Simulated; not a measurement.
# Al2ClF: from a guess to a relaxed structure, part 2 of 2

Aim: relax a trial structure of Al2ClF and see where it ends.

DFT PBE, scalar-relativistic, plane waves, PAW. The steps go on from the part before.

### Step 5. Spin check on a coarse mesh

The input, input.yaml:

```yaml
crystal:
  lattice:
    - [2.0876374782, 1.20529806, 5.4228971642]
    - [-2.0876374782, 1.20529806, 5.4228971642]
    - [0.0, -2.41059612, 5.4228971642]
  atoms:
    - { symbol: Al, position: [0.2219991146, 0.2219991146, 0.2219991146] }
    - { symbol: Al, position: [0.7780008854, 0.7780008854, 0.7780008854] }
    - { symbol: Cl, position: [0.0, 0.0, 0.0] }
    - { symbol: F, position: [0.5, 0.5, 0.5], spin: 1.0 }
basis:
  ecutwfc: 420
kpoints:
  mp_grid: { grid: [6, 6, 6] }
hamiltonian:
  xc: pbe
scf:
  occupations: { method: gaussian, width: 0.1 }
  lower_state_search: "off"
output:
  forces: true
  stress: true
  eigenvalues: true
  populations: true
magnetization:
  spin_polarized: true
```

Started as:

```
dft run input.yaml --threads 1 --pin off --max-ram 2560MiB --backend cpu --events-out ev --progress --plain --runs-dir out
```

The program printed, cut to the lines that bear on the results:

```text
[...]
SCF converged after 16 iterations
Magnetization: -0.0000 μB (10.0000 up, 10.0000 down)
Absolute magnetization: 0.0000 μB (∫|ρ↑−ρ↓|, with the PAW one-centre terms)
Spin contamination: 0.0000 ħ² per cell (⟨S²⟩ above its minimum at these occupations)
[...]
--- Band table (eV; the first three rows and the last of 64) ---
  k-point 0 ↑: bands = ["-18.8256", "-11.4877", "-1.5544", "-0.7594", "-0.7594", "-0.7536", "0.5297", "0.7372", "0.7372", "5.2505", "5.5136", "6.7168", "6.7168", "10.5743", "10.9966"]
[...]
--- Löwdin populations: 4 sites ---
  site symbol       q [e]    m [muB]
     0     Al      2.6063    -0.0000
     1     Al      2.6063    -0.0000
     2     Cl      7.1977     0.0000
     3      F      7.4783    -0.0000
  spilling = 0.005566 (of n_electrons = 20.000000)
```

Wall time 5.8 s (1 thread of Intel Xeon Platinum 8488C (Sapphire Rapids), shared host); peak memory 0.42 GiB.

By site:

| atom | Löwdin electrons |
| --- | --- |
| Al1 | 2.61 |
| Al2 | 2.61 |
| Cl3 | 7.20 |
| F4 | 7.48 |

The same cell is solved with trial moments on F. The largest site moment that stays is 0.00 μB and the cell's total 0.00 μB. The workflow keeps spin only above 0.25 μB on a site, so the next run goes without spin.

### Step 6. Full relaxation

The end of the coarse run is made exact in the group found at a tolerance of 0.06 Å and reduced to its primitive cell.

The input, input.yaml:

```yaml
crystal:
  lattice:
    - [2.0876374782, 1.20529806, 5.4228971642]
    - [-2.0876374782, 1.20529806, 5.4228971642]
    - [0.0, -2.41059612, 5.4228971642]
  atoms:
    - { symbol: Al, position: [0.2219991146, 0.2219991146, 0.2219991146] }
    - { symbol: Al, position: [0.7780008854, 0.7780008854, 0.7780008854] }
    - { symbol: Cl, position: [0.0, 0.0, 0.0] }
    - { symbol: F, position: [0.5, 0.5, 0.5] }
basis:
  ecutwfc: 420
kpoints:
  mp_grid: { grid: [12, 12, 12] }
hamiltonian:
  xc: pbe
scf:
  occupations: { method: gaussian, width: 0.1 }
output:
  forces: true
  stress: true
  eigenvalues: true
  write_density: true
  write_potential: true
  elf: true
  volumetric_format: npy
relax:
  adjacent_minimum: "off"
  f_tol: 0.01
  max_steps: 80
  cell: { stress_tol: 0.05 }
```

Started as:

```
dft run input.yaml --threads 1 --pin off --max-ram 2560MiB --backend cpu --events-out ev --progress --plain --runs-dir out
```

The program printed:

```text
Warning: RAYON_NUM_THREADS=1 ignored (pool sized by the plan → 1); use --threads N
basis.fft_grid_basis auto: the FFT boxes are laid along the combinations [[1, -1, 0], [0, 1, 0], [0, -1, 1]] of the cell's own vectors, 4.175, 5.935 and 4.175 Å long. The dense box has 30×40×30 points. Along the cell's own vectors, as sized, it would have 40×40×40, 1.78 times as many. Of the 12 symmetry operations that the crystal satisfies within crystal.symmetry.tolerance (time reversal apart; of a slab, those that keep its plane) the dense box along the cell's own vectors carries 12, and the one as laid loses 8 of those. basis.fft_grid_basis: typed keeps the cell's own vectors: state it where this run's energies or levels are differenced outside the engine with another run's, or held beside a run that keeps those vectors. Those combinations have planes normal to reciprocal vector 3, as the cell's own vectors have. Each planar average written beside output.write_density, output.write_potential has a row for each plane of the box: 30. The volumetric files lie along those combinations, not along the cell's own vectors: a cube or XSF file states them, and fields.json those of NumPy files.
Engine: dft, x86_64-unknown-linux-gnu
Pseudopotentials: kind: paw
Pseudopotential: Al, paw, valence charge 3, recommended cutoff 420 eV (normal), Al.paw
Pseudopotential: Cl, paw, valence charge 7, recommended cutoff 420 eV (normal), Cl.paw
Pseudopotential: F, paw, valence charge 7, recommended cutoff 420 eV (normal), F.paw
Functional definition: PBE
  parameter kappa = 0.804
  parameter beta = 0.06672455060314922
  exchange = pbe_x(kappa = kappa, mu = beta*pi^2/3)
  correlation = pbe_c(beta = beta)
Crystal: 4 atoms, lattice volume = 81.871 Å³
Basis set: ecut = 420 eV, 1555 PW (Γ), FFT grids on a1−a2, a2, −a2+a3, exchange–correlation on 60×80×60 points (8 copies of the dense FFT grid, shifted against one another)
Bands: 14, of which v1, the nominal top of the filled ones, is band 10 counted from 1 (9 counted from 0)
Symmetry: 12 space group operations
Space group: R-3m (ITA 166), of the structure as read, at distance tolerance 4.3e-5 Å
k-points: 189 of 1728
Non-local potential: Al, projectors of the file, l = 0: 2, l = 1: 2, l = 2: 1
Non-local potential: Cl, projectors of the file, l = 0: 2, l = 1: 2, l = 2: 2
Non-local potential: F, projectors of the file, l = 0: 2, l = 1: 2, l = 2: 1
PAW form: soft (Blöchl's): semilocal exchange-correlation on the pseudo side does not see the compensation charge
PAW one-centre angular grid: Al, 110 points (default); XC on 64 Gauss nodes
PAW one-centre angular grid: Cl, 110 points (default); XC on 64 Gauss nodes
PAW one-centre angular grid: F, 110 points (default); XC on 64 Gauss nodes
Initial density: superposition of atomic densities (neutral atoms: chi_scale 0, normalization atom), corrected by the library's trained network
Initial wavefunctions: pseudopotential atomic-orbital guess
Functional: x = pbe(κ = 0.804, μ = 0.2195149727645171), c = pbe(β = 0.06672455060314922)
SCF iter   1: F=—  HF=-2962.882557 eV  |F-HF|=—  |Δ(HF+E_count)|=         —  Δρ=4.16e-3  dr2=4.52e-2  ethr=1.77e-3  ⟨swp⟩=5.8  Hψ=15974  notcnv=0
preconditioner: auto → Kerker (q_TF=auto, 2.157 Å⁻¹)  [metal: Δε(μ)=0.019 eV  Ē_g=8.442 eV  σ=0.100 eV  W_gap=0.10  n_scr=14 (ndim 8)  ℏωp=17.4 eV  f_vac=0.000  D(μ)=0.22/eV (n_scr^D=0)]
SCF iter   2: F=—  HF=-2962.874182 eV  |F-HF|=—  |Δ(HF+E_count)|=   8.37e-3  Δρ=2.01e-3  dr2=1.35e-2  ethr=2.26e-4  ⟨swp⟩=1.0  Hψ=4158  notcnv=0
SCF iter   3: F=—  HF=-2962.871487 eV  |F-HF|=—  |Δ(HF+E_count)|=   2.70e-3  Δρ=1.51e-3  dr2=2.13e-3  ethr=6.73e-5  ⟨swp⟩=2.0  Hψ=2913  notcnv=0
SCF iter   4: F=—  HF=-2962.871052 eV  |F-HF|=—  |Δ(HF+E_count)|=   4.35e-4  Δρ=6.66e-4  dr2=5.64e-4  ethr=1.07e-5  ⟨swp⟩=2.0  Hψ=4420  notcnv=0
SCF iter   5: F=—  HF=-2962.870959 eV  |F-HF|=—  |Δ(HF+E_count)|=   9.28e-5  Δρ=2.19e-4  dr2=5.00e-5  ethr=2.82e-6  ⟨swp⟩=2.7  Hψ=4423  notcnv=0
SCF iter   6: F=—  HF=-2962.870970 eV  |F-HF|=—  |Δ(HF+E_count)|=   1.09e-5  Δρ=4.52e-5  dr2=1.90e-6  ethr=2.50e-7  ⟨swp⟩=2.5  Hψ=4217  notcnv=0
SCF iter   7: F=—  HF=-2962.870974 eV  |F-HF|=—  |Δ(HF+E_count)|=   3.46e-6  Δρ=1.08e-5  dr2=1.78e-7  ethr=9.51e-9  ⟨swp⟩=2.0  Hψ=4120  notcnv=0
SCF iter   8: F=-2962.870974 eV  HF=-2962.870974 eV  |F-HF|=2.61e-9  |Δ(HF+E_count)|=   3.28e-7  Δρ=1.76e-6  dr2=2.90e-9  ethr=5.00e-10  ⟨swp⟩=9.2  Hψ=19835  notcnv=0
SCF 1 converged in 8 iterations: F = -2962.870974 eV  dr2 = 2.90e-9
relax step   1: F+E_penalty+E_count = -2962.87097386 eV  Δ(F+E_penalty+E_count) = +0.000e0 eV  max|allowed force component| = 6.585e-3 eV/Å  Δτ_max = 0.0000 Å  P = +0.085 GPa  Ω = 81.871 Å³  (8 SCF iters, dr2 threshold 1.00e-7 eV, accepted)
Crystal: 4 atoms, lattice volume = 82.029 Å³
Initial density: handed on by an earlier stage of this run
Initial wavefunctions: those handed on with the density
iter 1 solved again at ethr=1.44e-7 eV; its pass at ethr=3.10e-3 eV (dr2=2.88e-5 eV) is discarded
SCF iter   1: F=—  HF=-2962.870899 eV  |F-HF|=—  |Δ(HF+E_count)|=         —  Δρ=1.48e-4  dr2=3.24e-5  ethr=1.44e-7  ⟨swp⟩=2.4  Hψ=16578  notcnv=0
preconditioner: auto → Kerker (q_TF=auto, 2.156 Å⁻¹)  [metal: Δε(μ)=0.028 eV  Ē_g=8.376 eV  σ=0.100 eV  W_gap=0.16  n_scr=14 (ndim 8)  ℏωp=17.4 eV  f_vac=0.000  D(μ)=0.23/eV (n_scr^D=0)]
SCF iter   2: F=—  HF=-2962.870880 eV  |F-HF|=—  |Δ(HF+E_count)|=   1.92e-5  Δρ=9.77e-5  dr2=8.94e-6  ethr=1.44e-7  ⟨swp⟩=2.8  Hψ=4621  notcnv=0
SCF iter   3: F=—  HF=-2962.870879 eV  |F-HF|=—  |Δ(HF+E_count)|=   8.83e-7  Δρ=4.25e-5  dr2=3.20e-6  ethr=4.47e-8  ⟨swp⟩=2.1  Hψ=4476  notcnv=0
SCF iter   4: F=—  HF=-2962.870878 eV  |F-HF|=—  |Δ(HF+E_count)|=   8.14e-7  Δρ=1.13e-5  dr2=1.67e-7  ethr=1.60e-8  ⟨swp⟩=2.5  Hψ=3882  notcnv=0
SCF iter   5: F=-2962.870878 eV  HF=-2962.870878 eV  |F-HF|=1.32e-8  |Δ(HF+E_count)|=   3.05e-8  Δρ=3.82e-6  dr2=1.89e-8  ethr=1.33e-10  ⟨swp⟩=5.2  Hψ=15176  notcnv=0
SCF 2 converged in 5 iterations: F = -2962.870878 eV  dr2 = 1.89e-8
relax step   2: F+E_penalty+E_count = -2962.87087822 eV  Δ(F+E_penalty+E_count) = +9.563e-5 eV  max|allowed force component| = 1.589e-5 eV/Å  Δτ_max = 0.0016 Å  P = +0.010 GPa  Ω = 82.029 Å³  energy of the carried Pulay correction = -1.592e-4 eV  (5 SCF iters, dr2 threshold 2.66e-8 eV, accepted)
Initial wavefunctions: pseudopotential atomic-orbital guess (no wavefunctions were taken with the density)
iter 1 solved again at ethr=6.04e-8 eV; its pass at ethr=3.10e-3 eV (dr2=1.21e-5 eV) is discarded
SCF iter   1: F=—  HF=-2962.871058 eV  |F-HF|=—  |Δ(HF+E_count)|=         —  Δρ=1.33e-5  dr2=3.57e-8  ethr=6.04e-8  ⟨swp⟩=3.1  Hψ=23621  notcnv=0
preconditioner: auto → Kerker (q_TF=auto, 2.156 Å⁻¹)  [metal: Δε(μ)=0.028 eV  Ē_g=8.374 eV  σ=0.100 eV  W_gap=0.16  n_scr=14 (ndim 8)  ℏωp=17.4 eV  f_vac=0.000  D(μ)=0.23/eV (n_scr^D=0)]
SCF iter   2: F=—  HF=-2962.871046 eV  |F-HF|=—  |Δ(HF+E_count)|=   1.18e-5  Δρ=6.33e-6  dr2=1.71e-8  ethr=1.79e-10  ⟨swp⟩=2.0  Hψ=4494  notcnv=0
SCF iter   3: F=—  HF=-2962.871046 eV  |F-HF|=—  |Δ(HF+E_count)|=   8.73e-8  Δρ=3.15e-6  dr2=5.63e-9  ethr=8.56e-11  ⟨swp⟩=2.3  Hψ=4482  notcnv=0
SCF iter   4: F=—  HF=-2962.871046 eV  |F-HF|=—  |Δ(HF+E_count)|=   1.42e-8  Δρ=7.24e-7  dr2=8.01e-10  ethr=2.81e-11  ⟨swp⟩=2.7  Hψ=4538  notcnv=0
SCF iter   5: F=-2962.871046 eV  HF=-2962.871046 eV  |F-HF|=1.36e-12  |Δ(HF+E_count)|=   1.27e-9  Δρ=1.40e-7  dr2=2.14e-11  ethr=1.00e-12  ⟨swp⟩=4.3  Hψ=13277  notcnv=0
SCF 3 converged in 5 iterations: F = -2962.871046 eV  dr2 = 2.14e-11
relax step   3: F+E_penalty+E_count = -2962.87104598 eV  Δ(F+E_penalty+E_count) = -1.678e-4 eV  max|allowed force component| = 2.756e-5 eV/Å  Δτ_max = 0.0000 Å  P = +0.014 GPa  Ω = 82.029 Å³  stress off target by 1.51e-2 GPa  SCF on the basis re-selected at this cell (its energy is not comparable with the rows above)  (5 SCF iters)
basis re-selected at this cell: Δ(F+E_penalty+E_count) = -1.678e-4 eV, ΔP = +0.004 GPa vs the last step (what re-selecting the basis moved, of the pressure what is left beyond the Pulay correction that the steps carried, after the strain that the cell walked since its last selection, with what the two solves' SCF thresholds leave and, on support functions, any second-order correction that the steps lacked; it is no measure of the basis error at this ecutwfc). This SCF's stress stands 1.51e-2 GPa from its target on what of the cell is left free (relax.cell.stress_tol is 5.00e-2 GPa) and its largest allowed force component is 2.76e-5 eV/Å (relax.f_tol is 1.00e-2 eV/Å): within both
SCF converged after 5 iterations
Free energy (F): -2962.871046 eV
Harris-Foulkes:  -2962.871046 eV  (|F-HF|=1.36e-12)
Internal energy: -2962.869919 eV  (E = F + TS)
E sigma→0 (E₀):  -2962.870482 eV
Entropy (-TS):   -0.001127 eV (-0.282 meV/atom)
Fermi energy:    4.882217 eV
--- Per-component energies (eV) ---
  E_band       = -56.964439
  E_kinetic    = 401.631884
  E_local      = -1007.323265  (includes V_loc(G=0)·N_el)
  E_nonlocal   = 125.655432
  E_hartree    = 383.829767
  E_xc         = -261.724685
  E_vxc        = -275.772312  (∫ρ·V_xc dr)
  E_paw        = -1792.957195  (= ΣΔE_a)
  E_vpaw       = -68.817894  (= ΣTr[D̂ρ^β])
  E_aug_tail   = 0.002116  (compensation charges beyond the density's cutoff)
  E_ewald      = -811.983974
  E_smearing   = -0.001127  (= −TS)
  E_closure    = -0.000000  (closes the sum)
  Σ components = -2962.871046   (vs F -2962.871046, Δ=0.00e0)
--- Forces (eV/Å), atoms counted from 1 ---
  atom   1  Al     0.00000000     0.00000000    -0.00002756
  atom   2  Al    -0.00000000    -0.00000000     0.00002756
  atom   3  Cl     0.00000000     0.00000000     0.00000000
  atom   4  F      0.00000000     0.00000000     0.00000000
  max |Σ_I F_I| component: 3.39e-21 eV/Å
--- Stress (GPa, compression-positive) ---
        0.014073       0.000000       0.000000
        0.000000       0.014073       0.000000
        0.000000       0.000000       0.015057
  P = ⅓ Tr σ = 0.0144 GPa (0.144 kbar)
--- Band table (eV; the first three rows and the last of 189) ---
  k-point 0: bands = ["-18.8285", "-11.4995", "-1.5590", "-0.7664", "-0.7617", "-0.7617", "0.5203", "0.7214", "0.7214", "5.2279", "5.4825", "6.6974", "6.6974", "10.5509"]
  k-point 1: bands = ["-18.8265", "-11.4889", "-1.5269", "-1.2115", "-0.7787", "-0.3703", "0.5021", "0.6965", "0.7431", "4.9995", "5.4167", "6.7473", "7.0876", "10.2807"]
  k-point 2: bands = ["-18.8210", "-11.4596", "-1.6778", "-1.3364", "-0.8241", "-0.3138", "0.4036", "0.6300", "1.0470", "4.3334", "5.8014", "6.8768", "7.4727", "9.8274"]
  k-point 188: bands = ["-18.8274", "-11.4952", "-2.1579", "-0.7555", "-0.7555", "-0.7495", "0.6713", "0.6713", "2.1972", "3.2790", "7.4397", "7.4397", "8.2016", "9.0919"]
--- Relaxed structure (2 steps of the walk, 2 accepted, 1 SCFs on fresh bases) ---
  F+E_penalty+E_count = -2962.87104598 eV   max|allowed force component| = 2.756e-5 eV/Å   (the final SCF, on the basis selected at the relaxed cell)
  cell:  # Å, volume = 82.0293 Å³
    - [2.089467310634795, 1.2063545142579222, 5.423847680103613]
    - [-2.089467310634795, 1.2063545142579222, 5.423847680103613]
    - [2.2830753851889117e-34, -2.412709028515844, 5.423847680103613]
  atoms:
    - { symbol: Al, position: [0.22209793545216888, 0.22209793545216888, 0.22209793545216888] }
    - { symbol: Al, position: [0.7779020645478314, 0.7779020645478314, 0.7779020645478313] }
    - { symbol: Cl, position: [-6.664347731830006e-21, -6.6643477318299444e-21, -6.6643477318299745e-21] }
    - { symbol: F, position: [0.5, 0.5, 0.5] }
```

Run time: 24 s. Hardware: 1 thread of Intel Xeon Platinum 8488C (Sapphire Rapids), shared host; peak memory 0.56 GiB.

Relaxation path:

```csv
step,energy from step 1 (eV/cell),largest force component (eV/Å),pressure (GPa),volume (Å³)
1,0.0000,0.0066,0.08,81.87
2,0.0001,0.0000,0.01,82.03
3,-0.0001,0.0000,0.01,82.03
```

Step 1 is the start. Step 3 repeats the geometry before it on a plane-wave basis chosen anew for that cell, so its energy need not be comparable with the rows above.

Lengths and angles in the start's conventional setting:

|  | before | after | change |
| --- | --- | --- | --- |
| a (Å) | 4.175 | 4.179 | +0.1 % |
| b (Å) | 4.175 | 4.179 | +0.1 % |
| c (Å) | 16.269 | 16.272 | 0.0 % |
| volume (Å³/atom) | 20.47 | 20.51 | +0.2 % |
| shortest distance (Å) | 2.573 | 2.576 | +0.1 % |
| space group (0.01 Å) | R-3m | R-3m | same |

The run keeps the 12 symmetry operations of the start, so it could not have lowered the symmetry.

Axes a, b and c in the maps are those of this run's conventional cell (a, b, c = 4.179, 4.179, 16.272 Å).

Density in a lattice plane of the grid's cell (edges 4.18 and 16.27 Å, at 0.000 of the third edge), which holds Al and Cl and F.

Values in e/Å³, 12 rows by 6 columns:
```
 0.16  0.10  0.08  0.09  0.08  0.10
 0.19  0.16  0.12  0.15  0.12  0.16
 0.12  0.16  0.08  0.05  0.08  0.16
 0.03  0.04  0.13  0.25  0.13  0.04
 0.05  0.04  0.08  0.12  0.08  0.04
13.33  1.35  0.12  0.15  0.12  1.35
 0.05  0.04  0.08  0.12  0.08  0.04
 0.03  0.04  0.13  0.25  0.13  0.04
 0.12  0.16  0.08  0.05  0.08  0.16
 0.19  0.16  0.12  0.15  0.12  0.16
 0.16  0.10  0.08  0.09  0.08  0.10
-0.26  1.39  0.14  0.03  0.14  1.39
```
Columns run along the first of these edges and rows up along the second, over one cell in 6 and 12 even steps from the bottom left corner. Atoms in the plane (fractional): Al at (0.00, 0.22), Al at (0.00, 0.78), Cl at (0.00, 0.00), F at (0.00, 0.50).

ELF in the same plane.

Ten even steps from '0' (0.02) to '9' (0.86):
```
981118
102420
851115
782028
692029
732623
004740
001310
832723
481618
832723
001310
004740
732623
692029
782028
851115
102420
981118
294049
```
Columns run along the first of these edges and rows up along the second, over one cell in 6 and 20 even steps from the bottom left corner. Atoms in the plane (fractional): Al at (0.00, 0.22), Al at (0.00, 0.78), Cl at (0.00, 0.00), F at (0.00, 0.50).

Both are smooth fields of the valence electrons: close to the nuclei they are not physical.

Outside the cores ELF peaks at 0.89 beside Al, off the lines to its neighbours, 0.9 Å from Al; 0.88 in the shell around Al, 1.0 Å from Al; 0.87 in the shell around Cl, 0.8 Å from Cl.

### Step 7. What came out

What follows sums up all 2 parts. Changes of volume or cell count from the first structure of part 1.

| quantity | value |
| --- | --- |
| symmetry at the end (tolerance 0.05 Å) | space group R-3m (No. 166) |
| conventional cell | a = 4.179 Å, b = 4.179 Å, c = 16.272 Å, α = 90.00°, β = 90.00°, γ = 120.00° |
| volume | 20.51 Å³/atom |
| energy over the elements (uncorrected; H, N, O, F and Cl as molecules) | -0.71 eV/atom |
| gap on the mesh | none (metal) |

The space group R-3m (No. 166) is kept, and the volume per atom grows by 41.6 % from the first guess. A negative formation energy is needed for stability but isn't enough; other structures and compounds were not set against it here. No finished test with a distortion of lower symmetry is shown, so the end may be a saddle point. A spin-polarised run here lost its starting moments, which speaks against magnetism, though one start doesn't rule it out. Other magnetic orders were not searched.
